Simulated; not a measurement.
# MgNi5Te6: from a guess to a relaxed structure, part 2 of 2

Aim: relax a trial structure of MgNi5Te6 and see where it ends.

DFT PBE, scalar-relativistic, plane waves, PAW.

### Step 4. Relaxation on the finer mesh

The end of the coarse run is made exact in the group found at a tolerance of 0.06 Å and reduced to its primitive cell. The moments had died out, so spin is switched off.

Input file input.yaml:

```yaml
crystal:
  lattice:
    - [7.1087157351, 0.0, 0.0]
    - [-3.5543578676, 6.1563284149, 0.0]
    - [0.0, 0.0, 5.4276828969]
  atoms:
    - { symbol: Mg, position: [0.0, 0.0, 0.0] }
    - { symbol: Ni, position: [0.3333333333, 0.6666666667, 0.5] }
    - { symbol: Ni, position: [0.0, 0.0, 0.5] }
    - { symbol: Ni, position: [0.6666666667, 0.3333333333, 0.5] }
    - { symbol: Ni, position: [0.3333333333, 0.6666666667, 0.0] }
    - { symbol: Ni, position: [0.6666666667, 0.3333333333, 0.0] }
    - { symbol: Te, position: [0.3468366508, 0.0, 0.2572691437] }
    - { symbol: Te, position: [0.0, 0.3468366508, 0.2572691437] }
    - { symbol: Te, position: [0.6531633492, 0.6531633492, 0.2572691437] }
    - { symbol: Te, position: [0.6531633492, 0.0, 0.7427308563] }
    - { symbol: Te, position: [0.3468366508, 0.3468366508, 0.7427308563] }
    - { symbol: Te, position: [0.0, 0.6531633492, 0.7427308563] }
basis:
  ecutwfc: 420
kpoints:
  mp_grid: { grid: [6, 6, 8] }
hamiltonian:
  xc: pbe
scf:
  occupations: { method: gaussian, width: 0.1 }
output:
  forces: true
  stress: true
  eigenvalues: true
  write_density: true
  write_potential: true
  elf: true
  volumetric_format: npy
relax:
  adjacent_minimum: "off"
  f_tol: 0.01
  max_steps: 80
  cell: { stress_tol: 0.05 }
```

Command:

```bash
> dft run input.yaml --threads 4 --pin off --max-ram 8192MiB --backend cpu --events-out ev --progress --plain --runs-dir out
```

Log:

```text
Warning: RAYON_NUM_THREADS=4 ignored (pool sized by the plan → 4); use --threads N
Engine: dft, x86_64-unknown-linux-gnu
Pseudopotentials: kind: paw
Pseudopotential: Mg, paw, valence charge 10, recommended cutoff 420 eV (normal), Mg.paw
Pseudopotential: Ni, paw, valence charge 18, recommended cutoff 420 eV (normal), Ni.paw
Pseudopotential: Te, paw, valence charge 16, recommended cutoff 420 eV (normal), Te.paw
Functional definition: PBE
  parameter kappa = 0.804
  parameter beta = 0.06672455060314922
  exchange = pbe_x(kappa = kappa, mu = beta*pi^2/3)
  correlation = pbe_c(beta = beta)
Crystal: 12 atoms, lattice volume = 237.535 Å³
Basis set: ecut = 420 eV, 4633 PW (Γ), exchange–correlation on 96×96×80 points (8 copies of the dense FFT grid, shifted against one another)
Bands: 118, of which v1, the nominal top of the filled ones, is band 98 counted from 1 (97 counted from 0)
Symmetry: 12 space group operations
Space group: P-31m (ITA 162), of the structure as read, at distance tolerance 6.2e-5 Å
k-points: 44 of 288
Non-local potential: Mg, projectors of the file, l = 0: 3, l = 1: 2, l = 2: 1
Non-local potential: Ni, projectors of the file, l = 0: 3, l = 1: 2, l = 2: 3, l = 3: 1
Non-local potential: Te, projectors of the file, l = 0: 2, l = 1: 2, l = 2: 2, l = 3: 2
PAW form: soft (Blöchl's): semilocal exchange-correlation on the pseudo side does not see the compensation charge
PAW one-centre angular grid: Mg, 110 points (default); XC on 64 Gauss nodes
PAW one-centre angular grid: Ni, 590 points (default); XC on 64 Gauss nodes
PAW one-centre angular grid: Te, 590 points (default); XC on 64 Gauss nodes
Initial density: superposition of atomic densities (neutral atoms: chi_scale 0, normalization atom), corrected by the library's trained network
Initial wavefunctions: pseudopotential atomic-orbital guess
Functional: x = pbe(κ = 0.804, μ = 0.2195149727645171), c = pbe(β = 0.06672455060314922)
SCF iter   1: F=—  HF=-73004.472048 eV  |F-HF|=—  |Δ(HF+E_count)|=         —  Δρ=6.17e-3  dr2=7.36e-2  ethr=1.77e-3  ⟨swp⟩=5.2  Hψ=18293  notcnv=0  defer=257
preconditioner: auto → LDOS  [metal: Δε(μ)=0.015 eV  Ē_g=7.709 eV  σ=0.100 eV  W_gap=0.08  n_scr=70 (ndim 8)  ℏωp=22.6 eV  f_vac=0.015  D(μ)=7.70/eV (n_scr^D=58)  β→1.0]
SCF iter   2: F=—  HF=-73004.467235 eV  |F-HF|=—  |Δ(HF+E_count)|=   4.81e-3  Δρ=2.45e-3  dr2=6.47e-3  ethr=3.76e-5  ⟨swp⟩=2.0  Hψ=9089  notcnv=0  defer=282
SCF iter   3: F=—  HF=-73004.467553 eV  |F-HF|=—  |Δ(HF+E_count)|=   3.18e-4  Δρ=3.20e-3  dr2=1.82e-2  ethr=3.30e-6  ⟨swp⟩=2.0  Hψ=9002  notcnv=0  defer=282
SCF iter   4: F=—  HF=-73004.466469 eV  |F-HF|=—  |Δ(HF+E_count)|=   1.08e-3  Δρ=8.32e-4  dr2=1.36e-3  ethr=3.30e-6  ⟨swp⟩=2.0  Hψ=5700  notcnv=0  defer=282
SCF iter   5: F=—  HF=-73004.466407 eV  |F-HF|=—  |Δ(HF+E_count)|=   6.12e-5  Δρ=2.94e-4  dr2=1.33e-4  ethr=6.92e-7  ⟨swp⟩=1.9  Hψ=5025  notcnv=0  defer=282
SCF iter   6: F=—  HF=-73004.466401 eV  |F-HF|=—  |Δ(HF+E_count)|=   6.62e-6  Δρ=1.29e-4  dr2=2.88e-5  ethr=6.79e-8  ⟨swp⟩=2.0  Hψ=7400  notcnv=0  defer=282
SCF iter   7: F=—  HF=-73004.466450 eV  |F-HF|=—  |Δ(HF+E_count)|=   4.92e-5  Δρ=4.79e-5  dr2=4.15e-6  ethr=1.47e-8  ⟨swp⟩=1.2  Hψ=4669  notcnv=0  defer=282
SCF iter   8: F=—  HF=-73004.466450 eV  |F-HF|=—  |Δ(HF+E_count)|=   2.09e-7  Δρ=1.05e-5  dr2=1.90e-7  ethr=2.12e-9  ⟨swp⟩=2.2  Hψ=5881  notcnv=0  defer=282
SCF iter   9: F=-73004.466450 eV  HF=-73004.466450 eV  |F-HF|=1.03e-8  |Δ(HF+E_count)|=   2.38e-8  Δρ=2.85e-6  dr2=1.41e-8  ethr=5.10e-11  ⟨swp⟩=14.7  Hψ=40371  notcnv=0
SCF 1 converged in 9 iterations: F = -73004.466450 eV  dr2 = 1.41e-8
relax step   1: F+E_penalty+E_count = -73004.46644981 eV  Δ(F+E_penalty+E_count) = +0.000e0 eV  max|allowed force component| = 7.915e-2 eV/Å  Δτ_max = 0.0000 Å  P = +0.050 GPa  Ω = 237.535 Å³  (9 SCF iters, dr2 threshold 1.00e-7 eV, accepted)
[... 13 lines left out ...]
relax step   2: F+E_penalty+E_count = -73004.46476620 eV  Δ(F+E_penalty+E_count) = +1.684e-3 eV  max|allowed force component| = 1.094e-1 eV/Å  Δτ_max = 0.0209 Å  P = -0.000 GPa  Ω = 237.827 Å³  energy of the carried Pulay correction = -7.234e-5 eV  (7 SCF iters, dr2 threshold 3.92e-7 eV, rejected (line search))
[... 14 lines left out ...]
relax step   3: F+E_penalty+E_count = -73004.46871965 eV  Δ(F+E_penalty+E_count) = -2.270e-3 eV  max|allowed force component| = 5.077e-4 eV/Å  Δτ_max = 0.0093 Å  P = +0.004 GPa  Ω = 237.708 Å³  energy of the carried Pulay correction = -4.277e-5 eV  (10 SCF iters, accepted)
[... 10 lines left out ...]
relax step   4: F+E_penalty+E_count = -73004.46875735 eV  Δ(F+E_penalty+E_count) = -3.771e-5 eV  max|allowed force component| = 5.059e-4 eV/Å  Δτ_max = 0.0000 Å  P = +0.004 GPa  Ω = 237.708 Å³  stress off target by 2.47e-2 GPa  SCF on the basis re-selected at this cell (its energy is not comparable with the rows above)  (6 SCF iters)
basis re-selected at this cell: Δ(F+E_penalty+E_count) = -3.771e-5 eV, ΔP = -0.000 GPa vs the last step (what re-selecting the basis moved, of the pressure what is left beyond the Pulay correction that the steps carried, after the strain that the cell walked since its last selection, with what the two solves' SCF thresholds leave and, on support functions, any second-order correction that the steps lacked; it is no measure of the basis error at this ecutwfc). This SCF's stress stands 2.47e-2 GPa from its target on what of the cell is left free (relax.cell.stress_tol is 5.00e-2 GPa) and its largest allowed force component is 5.06e-4 eV/Å (relax.f_tol is 1.00e-2 eV/Å): within both
SCF converged after 6 iterations
Free energy (F): -73004.468757 eV
Harris-Foulkes:  -73004.468757 eV  (|F-HF|=2.91e-11)
Internal energy: -73004.429638 eV  (E = F + TS)
E sigma→0 (E₀):  -73004.449197 eV
Entropy (-TS):   -0.039120 eV (-3.260 meV/atom)
Fermi energy:    13.136736 eV
--- Per-component energies (eV) ---
  E_band       = -3345.972765
  E_kinetic    = 2585.226535
  E_local      = -29830.935623  (includes V_loc(G=0)·N_el)
  E_nonlocal   = 1451.901775
  E_hartree    = 14329.002687
  E_xc         = -1197.460274
  E_vxc        = -1207.747145  (∫ρ·V_xc dr)
  E_paw        = -36452.702818  (= ΣΔE_a)
  E_vpaw       = -5002.425019  (= ΣTr[D̂ρ^β])
  E_aug_tail   = 0.001319  (compensation charges beyond the density's cutoff)
  E_ewald      = -23889.463239
  E_smearing   = -0.039120  (= −TS)
  E_closure    = -0.000000  (closes the sum)
  Σ components = -73004.468757   (vs F -73004.468757, Δ=0.00e0)
--- Forces (eV/Å), atoms counted from 1 ---
  atom   1  Mg     0.00000000     0.00000000     0.00000000
  atom   2  Ni     0.00000000    -0.00000000    -0.00000000
  atom   3  Ni     0.00000000     0.00000000    -0.00000000
  atom   4  Ni    -0.00000000     0.00000000     0.00000000
  atom   5  Ni     0.00000000    -0.00000000    -0.00000000
  atom   6  Ni    -0.00000000     0.00000000     0.00000000
  atom   7  Te    -0.00030061    -0.00000000    -0.00050592
  atom   8  Te     0.00015030    -0.00026033    -0.00050592
  atom   9  Te     0.00015030     0.00026033    -0.00050592
  atom  10  Te     0.00030061     0.00000000     0.00050592
  atom  11  Te    -0.00015030    -0.00026033     0.00050592
  atom  12  Te    -0.00015030     0.00026033     0.00050592
  max |Σ_I F_I| component: 3.01e-18 eV/Å
--- Stress (GPa, compression-positive) ---
       -0.006148      -0.000000       0.000000
       -0.000000      -0.006148       0.000000
        0.000000       0.000000       0.024656
  P = ⅓ Tr σ = 0.0041 GPa (0.041 kbar)
--- Band table (eV; the first three rows and the last of 44) ---
  k-point 0: bands = ["-89.9721", "-89.9721", "-89.7501", "-89.7501", "-89.6571", "-62.8698", "-50.4185", "-50.4185", "-50.4184", "-50.4184", "-50.3467", "-50.3466", "-50.1855", "-50.1855", "-50.1854", "-50.1854", "-50.1535", "-50.1535", "-50.1038", "-50.1038", "-50.0447", "-29.6349", "-29.6349", "-29.6093", "-24.2648", "-24.2624", "-24.2610", "-24.2610", "-24.2567", "-24.2567", "-24.2560", "-24.2560", "-24.2541", "-24.2502", "-24.2502", "-24.2477", "-24.2413", "-24.2393", "-24.2393", "-24.2364", "-24.2364", "-24.2330", "-24.2301", "-24.2286", "-24.2273", "-24.2273", "-24.2270", "-24.2270", "-24.2249", "-24.2249", "-24.2221", "-24.2205", "-24.2205", "-24.2175", "-0.5601", "1.4115", "1.4115", "1.6804", "1.6804", "2.2769", "6.2387", "6.6424", "6.8151", "8.4418", "8.4418", "8.7863", "8.7863", "9.3308", "9.3308", "9.4612", "9.4612", "9.7160", "9.7160", "9.9204", "10.2658", "10.5440", "10.8480", "11.1728", "11.1728", "11.3375", "11.3375", "11.3859", "11.4937", "11.4937", "11.6472", "11.8870", "11.8870", "11.9196", "11.9196", "11.9502", "11.9502", "12.0895", "12.0895", "12.3141", "12.3141", "12.6297", "12.6381", "12.6381", "12.7611", "12.7611", "14.0705", "14.0705", "14.2222", "14.7989", "15.0706", "15.1833", "15.9082", "17.9779", "18.1519", "18.1519", "18.9620", "19.4749", "19.4749", "19.9864", "19.9864", "20.1777", "20.1777", "20.3842"]
[... 3 lines left out ...]
--- Relaxed structure (3 steps of the walk, 2 accepted, 1 SCFs on fresh bases) ---
  F+E_penalty+E_count = -73004.46875735 eV   max|allowed force component| = 5.059e-4 eV/Å   (the final SCF, on the basis selected at the relaxed cell)
  cell:  # Å, volume = 237.7078 Å³
    - [7.107053084625082, 2.8860969353121124e-11, -5.3863566705910324e-45]
    - [-3.553526542337535, 6.154888517315446, -1.1486940834926326e-33]
    - [2.2505287100375377e-34, -8.158166573886074e-34, 5.434175785493484]
  atoms:
    - { symbol: Mg, position: [-1.2709775493480206e-20, 5.959757693089973e-32, 5.326777279022642e-20] }
    - { symbol: Ni, position: [0.33333333333333326, 0.6666666666666666, 0.5000000000000001] }
    - { symbol: Ni, position: [-1.2709775493480183e-20, 5.960279088802526e-32, 0.5000000000000001] }
    - { symbol: Ni, position: [0.6666666666666667, 0.33333333333333326, 0.5000000000000001] }
    - { symbol: Ni, position: [0.33333333333333326, 0.6666666666666666, 5.3267772790226573e-20] }
    - { symbol: Ni, position: [0.6666666666666667, 0.33333333333333326, 5.326777279022658e-20] }
    - { symbol: Te, position: [0.3465032918539713, -2.0605646025251078e-20, 0.25893551119261005] }
    - { symbol: Te, position: [8.961174685608516e-36, 0.3465032918539713, 0.25893551119261005] }
    - { symbol: Te, position: [0.6534967081460288, 0.6534967081460288, 0.25893551119261005] }
    - { symbol: Te, position: [0.6534967081460287, 2.0605646631096385e-20, 0.7410644888073902] }
    - { symbol: Te, position: [0.3465032918539712, 0.34650329185397116, 0.7410644888073902] }
    - { symbol: Te, position: [-1.1102230246251565e-16, 0.6534967081460286, 0.7410644888073902] }
```

It took 3 min on 4 threads of Intel Xeon at 2.50GHz (Skylake/Cascade Lake), shared host; peak memory 1.5 GiB.

Step by step:

| step | energy from step 1 (eV/cell) | largest force component (eV/Å) | pressure (GPa) | volume (Å³) |
| --- | --- | --- | --- | --- |
| 1 | 0.0000 | 0.0792 | 0.05 | 237.53 |
| 2 | 0.0017 | 0.1094 | 0.00 | 237.83 |
| 3 | -0.0023 | 0.0005 | 0.00 | 237.71 |
| 4 | -0.0023 | 0.0005 | 0.00 | 237.71 |

Step 1 is the start. Step 4 repeats the geometry before it on a plane-wave basis chosen anew for that cell, so its energy need not be comparable with the rows above. Step 2 was tried and not accepted.

|  | before | after | change |
| --- | --- | --- | --- |
| a (Å) | 7.109 | 7.107 | 0.0 % |
| b (Å) | 7.109 | 7.107 | 0.0 % |
| c (Å) | 5.428 | 5.434 | +0.1 % |
| volume (Å³/atom) | 19.79 | 19.81 | +0.1 % |
| shortest distance (Å) | 2.671 | 2.667 | -0.1 % |
| space group (0.01 Å) | P-31m | P-31m | same |

The run keeps the 12 symmetry operations of the start, so it could not have lowered the symmetry.

Density in a lattice plane of the grid's cell (edges 7.11 and 5.43 Å, at 0.000 of the third edge), which holds Mg and Ni and Te.

Values in e/Å³, 10 rows by 12 columns:
```
 3.66  0.27  0.08  0.06  0.05  0.08  0.21  0.57  0.91  0.49  0.22  0.29
 0.15  0.13  0.08  0.04  0.03  0.07  0.37  4.07 11.33  1.57  0.33  0.16
 0.32  0.21  0.10  0.05  0.03  0.08  0.40  5.08 13.76  1.88  0.35  0.23
 6.95  1.06  0.15  0.07  0.06  0.09  0.25  0.75  1.52  0.55  0.29  1.01
60.94  4.18  0.22  0.19  0.22  0.21  0.16  0.21  0.22  0.19  0.22  4.18
 6.95  1.01  0.29  0.55  1.52  0.75  0.25  0.09  0.06  0.07  0.15  1.06
 0.32  0.23  0.35  1.88 13.76  5.07  0.40  0.08  0.03  0.05  0.10  0.21
 0.15  0.16  0.33  1.57 11.33  4.07  0.37  0.07  0.03  0.04  0.08  0.13
 3.66  0.29  0.22  0.49  0.91  0.57  0.21  0.08  0.05  0.06  0.08  0.27
31.42  1.85  0.12  0.15  0.18  0.16  0.14  0.16  0.18  0.15  0.12  1.85
```
Columns run along the first of these edges and rows up along the second, over one cell in 12 and 10 even steps from the bottom left corner. Atoms in the plane (fractional): Mg at (1.00, 0.00), Ni at (1.00, 0.50), Te at (0.35, 0.26), Te at (0.65, 0.74).

ELF in the same plane.

Ten even steps from ' ' (0.01) to '@' (0.74):
```
==++--  ..::::::::::..::==******####@@@@**..::++
--::    ....        ..--******++==**##@@@@--  ::
....::::::..        ..++****--    ::**%%@@##--..
--------::..        ::++**++..      ==##@@##====
::::::::::..        ..++****::    ..++##%%++::::
----::::::....      ..--****++==--==**##**::::--
**++--::::::::::::::::::==**********##**--::::++
@@##==::::==++******++--::--++******++==::::==##
**++::::--**##**********==::::::::::::::::::--++
----::::**##**==--==++****--..      ....::::::--
::::::++%%##++..    ::****++..        ..::::::::
--====##@@##==      ..++**++::        ..::------
....--##@@%%**::    --****++..        ..::::::..
--::  --@@@@##**==++******--..        ....    ::
==++::..**@@@@####******==::..::::::::::..  --++
::====  ::++**##****==--::--==****##**++::  ====
```
Columns run along the first of these edges and rows up along the second, over one cell in 24 and 16 even steps from the bottom left corner. Atoms in the plane (fractional): Mg at (1.00, 0.00), Ni at (1.00, 0.50), Te at (0.35, 0.26), Te at (0.65, 0.74).

Both are smooth fields of the valence electrons: close to the nuclei they are not physical.

Maxima of ELF outside the ion cores: 0.75 on the Te–Mg line, 1.4 Å from Te; 0.59 on the Te–Ni line, 1.2 Å from Te; 0.59 beside Te, off the lines to its neighbours, 1.2 Å from Te.

### Step 5. Changing settings: eigensolver.kind davidson

Input file input.yaml:

```yaml
crystal:
  lattice:
    - [7.1070530846, 0.0, 0.0]
    - [-3.5535265423, 6.1548885173, 0.0]
    - [0.0, 0.0, 5.4341757855]
  atoms:
    - { symbol: Mg, position: [0.0, 0.0, 0.0] }
    - { symbol: Ni, position: [0.3333333333, 0.6666666667, 0.5] }
    - { symbol: Ni, position: [0.0, 0.0, 0.5] }
    - { symbol: Ni, position: [0.6666666667, 0.3333333333, 0.5] }
    - { symbol: Ni, position: [0.3333333333, 0.6666666667, 0.0] }
    - { symbol: Ni, position: [0.6666666667, 0.3333333333, 0.0] }
    - { symbol: Te, position: [0.3465032919, 0.0, 0.2589355112] }
    - { symbol: Te, position: [0.0, 0.3465032919, 0.2589355112] }
    - { symbol: Te, position: [0.6534967081, 0.6534967081, 0.2589355112] }
    - { symbol: Te, position: [0.6534967081, 0.0, 0.7410644888] }
    - { symbol: Te, position: [0.3465032919, 0.3465032919, 0.7410644888] }
    - { symbol: Te, position: [0.0, 0.6534967081, 0.7410644888] }
basis:
  ecutwfc: 420
kpoints:
  mp_grid: { grid: [6, 6, 8] }
hamiltonian:
  xc: pbe
scf:
  occupations: { method: gaussian, width: 0.1 }
  eigensolver: { kind: davidson }
output:
  forces: true
  eigenvalues: true
  stress: true
```

Command:

```bash
> dft run input.yaml --threads 4 --pin off --max-ram 8192MiB --backend cpu --events-out ev --progress --plain --runs-dir out
```

Log, cut to the lines that bear on the results:

```text
Warning: RAYON_NUM_THREADS=4 ignored (pool sized by the plan → 4); use --threads N
[...]
[... 5 set-up lines as earlier in the session ...]
[...]
Crystal: 12 atoms, lattice volume = 237.708 Å³
Basis set: ecut = 420 eV, 4633 PW (Γ), exchange–correlation on 96×96×80 points (8 copies of the dense FFT grid, shifted against one another)
Bands: 118, of which v1, the nominal top of the filled ones, is band 98 counted from 1 (97 counted from 0)
[... 2 set-up lines as earlier in the session ...]
k-points: 44 of 288
[...]
SCF converged after 12 iterations
Free energy (F): -73004.468757 eV
[...]
E sigma→0 (E₀):  -73004.449197 eV
Entropy (-TS):   -0.039120 eV (-3.260 meV/atom)
Fermi energy:    13.136740 eV
[...]
--- Forces (eV/Å), atoms counted from 1 ---
  atom   1  Mg     0.00000000     0.00000000    -0.00000000
  atom   2  Ni     0.00000000     0.00000000     0.00000000
  atom   3  Ni     0.00000000     0.00000000    -0.00000000
  atom   4  Ni     0.00000000    -0.00000000    -0.00000000
  atom   5  Ni     0.00000000     0.00000000     0.00000000
  atom   6  Ni     0.00000000    -0.00000000    -0.00000000
  atom   7  Te    -0.00030551     0.00000000    -0.00050427
  atom   8  Te     0.00015276    -0.00026458    -0.00050427
[...]
--- Stress (GPa, compression-positive) ---
       -0.006174      -0.000000      -0.000000
       -0.000000      -0.006174       0.000000
       -0.000000       0.000000       0.024638
  P = ⅓ Tr σ = 0.0041 GPa (0.041 kbar)
--- Band table (eV; the first three rows and the last of 44) ---
[...]
```

Run time: 65 s. Hardware: 4 threads of Intel Xeon at 2.50GHz (Skylake/Cascade Lake), shared host; peak memory 1.4 GiB.

```
    run     ending  energy change  pressure (GPa)  gap (eV)  force (eV/Å)  cycles   time
 step 4  converged              0             0.0      0.00          0.00       -  3 min
variant  converged   0.0 meV/atom             0.0      0.00          0.00      12   65 s
```

With the changed solver the energy agrees within 0.5 meV/atom.

### Step 6. Results

This closing draws on all 2 parts. Changes of volume or cell count from the first structure of part 1.

| quantity | value |
| --- | --- |
| symmetry at the end (tolerance 0.05 Å) | space group P-31m (No. 162) |
| conventional cell | a = 7.107 Å, b = 7.107 Å, c = 5.434 Å, α = 90.00°, β = 90.00°, γ = 120.00° |
| volume | 19.81 Å³/atom |
| energy over the elements | -0.19 eV/atom |
| gap on the mesh | none (metal) |

In words: The space group P-31m (No. 162) is kept, and the volume per atom shrinks by 13.4 % from the first guess. A negative formation energy is needed for stability but isn't enough; other structures and compounds were not set against it here. No finished test with a distortion of lower symmetry is shown, so the end may be a saddle point. Spin-orbit coupling is left out for Te. Some metallic runs here have no spin polarisation while others do; where cell and settings agree, the difference is what magnetism gains. Other magnetic orders were not searched.
